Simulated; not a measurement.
**Tm (bcc): the equilibrium volume**

Computed with an electronic-structure code (DFT PBE+U (U_eff = 6 eV on Tm 4f), scalar-relativistic, plane waves, PAW, unless a step's input says otherwise).

**1. The starting structure**

The structure is cubic, space group Im-3m (No. 229). The conventional cell has a = 3.922 Å, b = 3.922 Å, c = 3.922 Å, α = 90.00°, β = 90.00°, γ = 90.00°. Tm (site symmetry m-3m) has 8 Tm at 3.40 Å as nearest neighbours.

Structure file:

```
Tm
1.0
    -1.96088    1.96088    1.96088
     1.96088   -1.96088    1.96088
     1.96088    1.96088   -1.96088
Tm
1
Cartesian
  0.0000 0.0000 0.0000
```

The moments start at Tm 2.00 μB.

**2. Seeding the open shells on a coarse mesh**

File input.yaml:

```yaml
crystal:
  lattice:
    - [-1.9608750258, 1.9608750258, 1.9608750258]
    - [1.9608750258, -1.9608750258, 1.9608750258]
    - [1.9608750258, 1.9608750258, -1.9608750258]
  atoms:
    - { symbol: Tm, position: [0.0, 0.0, 0.0], spin: 2.0 }
basis:
  ecutwfc: 420
  ecutrho_ratio: 4
kpoints:
  mp_grid: { grid: [5, 5, 5] }
hamiltonian:
  xc: pbe
  hubbard: { sites: [{ species: Tm, l: f, u_eff: 6.0 }] }
scf:
  occupations: { method: gaussian, width: 0.05 }
output:
  forces: true
  stress: true
  eigenvalues: true
  populations: true
  hubbard: { sites: [{ species: Tm, l: f }] }
magnetization:
  spin_polarized: true
```

Q: Estimate wall time and peak memory on 4 threads of an x86-64 CPU, shared host.

About 13 s, with a peak of 0.37 GiB.
